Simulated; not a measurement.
# C₆H₃B: geometry optimisation

Aim: relax C₆H₃B at this level.

Method: RKS PBE0-D4/def2-SVP; program: unnamed code.

4 further runs of the same task are left out: 4 set aside as unsound or not needed.

**1. The starting structure**

SMILES `C#CB(C#C)C#C`, 10 atoms, charge 0, spin multiplicity 1.

Atoms are counted from 1 here; the program's logs count them from 0.

Bond lengths: C1–C2 1.231 Å, C1–H8 1.082 Å, C2–B3 1.525 Å, B3–C4 1.525 Å, B3–C6 1.525 Å, C4–C5 1.231 Å, C5–H9 1.083 Å, C6–C7 1.231 Å, C7–H10 1.082 Å. Angles: C2–C1–H8 179.9°, C1–C2–B3 179.5°, C2–B3–C4 120.1°, C2–B3–C6 119.9°, C4–B3–C6 119.9°, B3–C4–C5 179.5°, C4–C5–H9 179.8°, B3–C6–C7 179.5°, C6–C7–H10 179.9°.

As a file:

```mol
C6H3B
  3D, bonds by distance, orders not assigned

 10  9  0  0  0  0  0  0  0  0999 V2000
    0.1339   -2.6391    0.8100 C   0  0
    0.0781   -1.4595    0.4616 C   0  0
    0.0099   -0.0027    0.0167 B   0  0
   -1.2869    0.7848    0.1697 C   0  0
   -2.3341    1.4222    0.2829 C   0  0
    1.2371    0.6646   -0.5945 C   0  0
    2.2251    1.2000   -1.0975 C   0  0
    0.1821   -3.6763    1.1158 H   0  0
   -3.2548    1.9834    0.3791 H   0  0
    3.0928    1.6714   -1.5407 H   0  0
  1  2  8  0
  1  8  8  0
  2  3  8  0
  3  4  8  0
  3  6  8  0
  4  5  8  0
  5  9  8  0
  6  7  8  0
  7 10  8  0
M  END
```

**2. Relaxation**

input.yaml reads:

```yaml
crystal:
  periodic: [false, false, false]
  atoms:
    - { symbol: C, position_ang: [0.133892, -2.639065, 0.80996] }
    - { symbol: C, position_ang: [0.078076, -1.459491, 0.461611] }
    - { symbol: B, position_ang: [0.009887, -0.002713, 0.016737] }
    - { symbol: C, position_ang: [-1.286863, 0.784766, 0.169694] }
    - { symbol: C, position_ang: [-2.334102, 1.422191, 0.282877] }
    - { symbol: C, position_ang: [1.237089, 0.664627, -0.594487] }
    - { symbol: C, position_ang: [2.225056, 1.20001, -1.097504] }
    - { symbol: H, position_ang: [0.182054, -3.676316, 1.115814] }
    - { symbol: H, position_ang: [-3.254839, 1.983383, 0.379124] }
    - { symbol: H, position_ang: [3.09285, 1.671409, -1.540727] }
basis:
  gaussian: { orbitals: def2-SVP }
hamiltonian:
  xc: pbe0
  dispersion: d4
output:
  forces: true
relax:
  f_tol: 0.003
  max_steps: 120
```

On the command line:

```console
$ dft run input.yaml --threads 1 --pin off --max-ram 2560MiB --backend cpu --events-out ev --progress --plain --runs-dir out
```

Standard output:

```text
Warning: RAYON_NUM_THREADS=1 ignored (pool sized by the plan → 1); use --threads N
The last accepted step is kept in <dir> (removed where the run ends without a failure and the disk answers)
Engine: dft, aarch64-unknown-linux-gnu
Functional definition: PBE0
  parameter a = 0.25
  parameter kappa = 0.804
  parameter beta = 0.06672455060314922
  exchange = (1 - a)*pbe_x(kappa = kappa, mu = beta*pi^2/3) + a*exact_x
  correlation = pbe_c(beta = beta)
1319 factors; integrals over basis functions are off by at most 2.8e-4 eV
mean field evaluation 1: about -6921.1803 eV, gradient 4.8e1 eV
mean field evaluation 2: about -6921.0599 eV, gradient 4.9e1 eV
mean field evaluation 4: about -6927.7533 eV, gradient 2.4e0 eV
mean field evaluation 8: about -6927.8346 eV, gradient 2.9e-2 eV
mean field evaluation 16: about -6927.8346 eV, gradient 6.1e-6 eV
mean field -6927.83461567 eV, -254.5932262711 hartree, gradient 6.1e-6 eV, S^2 0.000000; 0 other end points of the search recorded, 0 dependent functions left out
the calculation of the forces begins
reference -6927.83464410 eV, -254.5932273158 hartree; 22, 22 occupied and 91, 91 virtual orbitals, 1319 factors
relax step   1: F+E_penalty+E_count = -6928.02198566 eV  Δ(F+E_penalty+E_count) = +0.000e0 eV  max|allowed force component| = 1.136e0 eV/Å  Δτ_max = 0.0000 Å  (28 SCF iters, accepted)
these checks for a lower state are left out or cut short: starts, cluster_reference, orbital_swaps, neighbouring_geometries, increment
1319 factors; integrals over basis functions are off by at most 2.5e-4 eV
mean field -6927.85865065 eV, -254.5941095401 hartree, gradient 8.6e-6 eV, S^2 0.000000; 0 other end points of the search recorded, 0 dependent functions left out
the calculation of the forces begins
reference -6927.85867904 eV, -254.5941105835 hartree; 22, 22 occupied and 91, 91 virtual orbitals, 1319 factors
relax step   2: F+E_penalty+E_count = -6928.04689493 eV  Δ(F+E_penalty+E_count) = -2.491e-2 eV  max|allowed force component| = 1.901e-1 eV/Å  Δτ_max = 0.0390 Å  (32 SCF iters, accepted)
these checks for a lower state are left out or cut short: starts, cluster_reference, orbital_swaps, neighbouring_geometries, increment
1319 factors; integrals over basis functions are off by at most 2.5e-4 eV
mean field -6927.84871478 eV, -254.5937444037 hartree, gradient 9.4e-6 eV, S^2 0.000000; 0 other end points of the search recorded, 0 dependent functions left out
the calculation of the forces begins
reference -6927.84874315 eV, -254.5937454462 hartree; 22, 22 occupied and 91, 91 virtual orbitals, 1319 factors
relax step   3: F+E_penalty+E_count = -6928.03705044 eV  Δ(F+E_penalty+E_count) = +9.844e-3 eV  max|allowed force component| = 4.160e-1 eV/Å  Δτ_max = 0.1092 Å  (32 SCF iters, rejected (line search))
these checks for a lower state are left out or cut short: starts, cluster_reference, orbital_swaps, neighbouring_geometries, increment
1319 factors; integrals over basis functions are off by at most 2.5e-4 eV
mean field evaluation 32: about -6927.7936 eV, gradient 3.1e-3 eV
mean field -6927.86075927 eV, -254.5941870304 hartree, gradient 8.3e-6 eV, S^2 0.000000; 0 other end points of the search recorded, 0 dependent functions left out
the calculation of the forces begins
reference -6927.86078767 eV, -254.5941880740 hartree; 22, 22 occupied and 91, 91 virtual orbitals, 1319 factors
relax step   4: F+E_penalty+E_count = -6928.04898614 eV  Δ(F+E_penalty+E_count) = -2.091e-3 eV  max|allowed force component| = 2.227e-2 eV/Å  Δτ_max = 0.0203 Å  (34 SCF iters, accepted)
these checks for a lower state are left out or cut short: starts, cluster_reference, orbital_swaps, neighbouring_geometries, increment
1319 factors; integrals over basis functions are off by at most 2.5e-4 eV
mean field -6927.86074262 eV, -254.5941864186 hartree, gradient 1.8e-5 eV, S^2 0.000000; 0 other end points of the search recorded, 0 dependent functions left out
the calculation of the forces begins
reference -6927.86077102 eV, -254.5941874622 hartree; 22, 22 occupied and 91, 91 virtual orbitals, 1319 factors
relax step   5: F+E_penalty+E_count = -6928.04901808 eV  Δ(F+E_penalty+E_count) = -3.194e-5 eV  max|allowed force component| = 4.229e-4 eV/Å  Δτ_max = 0.0024 Å  (25 SCF iters, accepted)
1319 factors; integrals over basis functions are off by at most 2.5e-4 eV
mean field -6927.86074262 eV, -254.5941864186 hartree, gradient 1.8e-5 eV, S^2 0.000000; 1 other end points of the search recorded, 0 dependent functions left out
the calculation of the forces begins
reference -6927.86077102 eV, -254.5941874622 hartree; 22, 22 occupied and 91, 91 virtual orbitals, 1319 factors
Total energy: -6928.04904648 eV, -254.6011064578 hartree
Atom 0 at     0.129387    -2.622129     0.808352 Å, force    -0.000196     0.000423    -0.000072 eV/Å
Atom 1 at     0.075294    -1.459031     0.448708 Å, force     0.000063    -0.000124     0.000148 eV/Å
Atom 2 at     0.008006    -0.005332    -0.000314 Å, force     0.000082     0.000112     0.000190 eV/Å
Atom 3 at    -1.286433     0.781369     0.157557 Å, force     0.000145    -0.000039     0.000174 eV/Å
Atom 4 at    -2.322054     1.411046     0.284298 Å, force     0.000135    -0.000165     0.000004 eV/Å
Atom 5 at     1.235419     0.661845    -0.606713 Å, force     0.000060     0.000071     0.000113 eV/Å
Atom 6 at     2.217728     1.195781    -1.091530 Å, force    -0.000220    -0.000075     0.000088 eV/Å
Atom 7 at     0.177107    -3.648764     1.125896 Å, force    -0.000017    -0.000223    -0.000156 eV/Å
Atom 8 at    -3.236167     1.966883     0.396252 Å, force    -0.000202     0.000001    -0.000196 eV/Å
Atom 9 at     3.084813     1.667133    -1.519406 Å, force     0.000151     0.000020    -0.000293 eV/Å
Dipole moment:     0.000141     0.000112     0.000334 e Å
```

Run time: 30 s. Hardware: 1 thread of Arm Neoverse V2, shared host; peak memory 0.25 GiB.

Relaxation path: (the energy doesn't fall at every step)

```csv
step,energy from step 1 (eV),largest force component (eV/Å)
1,0.0000,1.1361
2,-0.0249,0.1901
3,-0.0151,0.4160
4,-0.0270,0.0223
5,-0.0270,0.0004
```

Distances of close pairs at the start and the end, largest changes first:

```csv
bond,before (Å),after (Å),change (Å)
C1–C2,1.231,1.219,-0.013
C4–C5,1.231,1.219,-0.013
C6–C7,1.231,1.219,-0.013
C5–H9,1.083,1.076,-0.007
C1–H8,1.082,1.076,-0.007
C7–H10,1.082,1.076,-0.007
B3–C4,1.525,1.523,-0.002
B3–C6,1.525,1.523,-0.002
```

**3. Summary of results**

| quantity | value |
| --- | --- |
| energy gained | 0.0270 eV |
| root mean square move | 0.020 Å |
| dipole moment | 0.00 D |

Bond lengths: C1–C2 1.219 Å, C1–H8 1.076 Å, C2–B3 1.523 Å, B3–C4 1.523 Å, B3–C6 1.523 Å, C4–C5 1.219 Å, C5–H9 1.076 Å, C6–C7 1.219 Å, C7–H10 1.076 Å. Angles: C2–C1–H8 180.0°, C1–C2–B3 180.0°, C2–B3–C4 120.0°, C2–B3–C6 120.0°, C4–B3–C6 120.0°, B3–C4–C5 180.0°, C4–C5–H9 180.0°, B3–C6–C7 180.0°, C6–C7–H10 180.0°. No frequencies were computed here.
